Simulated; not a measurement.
**BiSe2: what a guessed cell relaxes into**

The task: take a trial cell of BiSe2 to zero force and stress.

Computed with an electronic-structure code (DFT PBE, scalar-relativistic, plane waves, PAW, unless a step's input says otherwise).

2 further runs of the same task are left out: 1 that didn't finish, 1 set aside as unsound or not needed.

## (1) The system as given

Symmetry: Fd-3m, No. 227, cubic system. The conventional cell has a = 9.495 Å, b = 9.495 Å, c = 9.495 Å, α = 90.00°, β = 90.00°, γ = 90.00°. Around Bi (site symmetry -43m) lie 12 Se at 3.94 Å and 4 Bi at 4.11 Å. Se (site symmetry -3m) is surrounded by 6 Se at 3.36 Å and 6 Bi at 3.94 Å.

Coordinates:

```xyz
6
Lattice="0.0000 4.7475 4.7475 4.7475 0.0000 4.7475 4.7475 4.7475 0.0000" Properties=species:S:1:pos:R:3 pbc="T T T"
Bi    0.0000    0.0000    0.0000
Bi    2.3738    2.3738    2.3738
Se    5.9344    5.9344    5.9344
Se    3.5606    3.5606    5.9344
Se    3.5606    5.9344    3.5606
Se    5.9344    3.5606    3.5606
```

A structure generator made this guess: random cell by space group and Wyckoff sites (Fd-3m, No. 227). The dimensions are guesses.

## (2) Probe: one point on a coarse mesh

Contents of input.yaml:

```yaml
crystal:
  lattice:
    - [0.0, 4.74750995, 4.74750995]
    - [4.74750995, 0.0, 4.74750995]
    - [4.74750995, 4.74750995, 0.0]
  atoms:
    - { symbol: Bi, position: [0.0, 0.0, 0.0] }
    - { symbol: Bi, position: [0.25, 0.25, 0.25] }
    - { symbol: Se, position: [0.625, 0.625, 0.625] }
    - { symbol: Se, position: [0.625, 0.625, 0.125] }
    - { symbol: Se, position: [0.625, 0.125, 0.625] }
    - { symbol: Se, position: [0.125, 0.625, 0.625] }
basis:
  ecutwfc: 420
kpoints:
  mp_grid: { grid: [4, 4, 4] }
hamiltonian:
  xc: pbe
scf:
  occupations: { method: gaussian, width: 0.1 }
  lower_state_search: "off"
output:
  forces: true
  stress: true
  eigenvalues: true
```

The run is started by

```bash
$ dft run input.yaml --threads 1 --pin off --max-ram 2560MiB --backend cpu --events-out ev --progress --plain --runs-dir out
```

Log (excerpt; [...] marks lines left out):

```text
[...]
SCF converged after 8 iterations
Free energy (F): -46663.588794 eV
[...]
E sigma→0 (E₀):  -46663.570425 eV
Entropy (-TS):   -0.036739 eV (-6.123 meV/atom)
Fermi energy:    5.846595 eV
[...]
--- Forces (eV/Å), atoms counted from 1 ---
  atom   1  Bi     0.00000000    -0.00000000    -0.00000000
  atom   2  Bi     0.00000000     0.00000000    -0.00000000
  atom   3  Se    -0.00000000     0.00000000    -0.00000000
  atom   4  Se     0.00000000     0.00000000     0.00000000
  atom   5  Se     0.00000000     0.00000000     0.00000000
  atom   6  Se     0.00000000    -0.00000000    -0.00000000
[...]
--- Stress (GPa, compression-positive) ---
       -9.177489       0.000000       0.000000
       -0.000000      -9.177489      -0.000000
       -0.000000       0.000000      -9.177489
  P = ⅓ Tr σ = -9.1775 GPa (-91.775 kbar)
--- Band table (eV; the first three rows and the last of 8) ---
[...]
```

Run time: 7 s. Hardware: 1 thread of Intel Xeon at 2.70GHz, shared host; peak memory 0.5 GiB.

From the probe: pressure -9.2 GPa, largest force 0.00 eV/Å, gap on this mesh none (metal). A cheap, loose relaxation comes first.

(Part 1 of 3 ends here.)
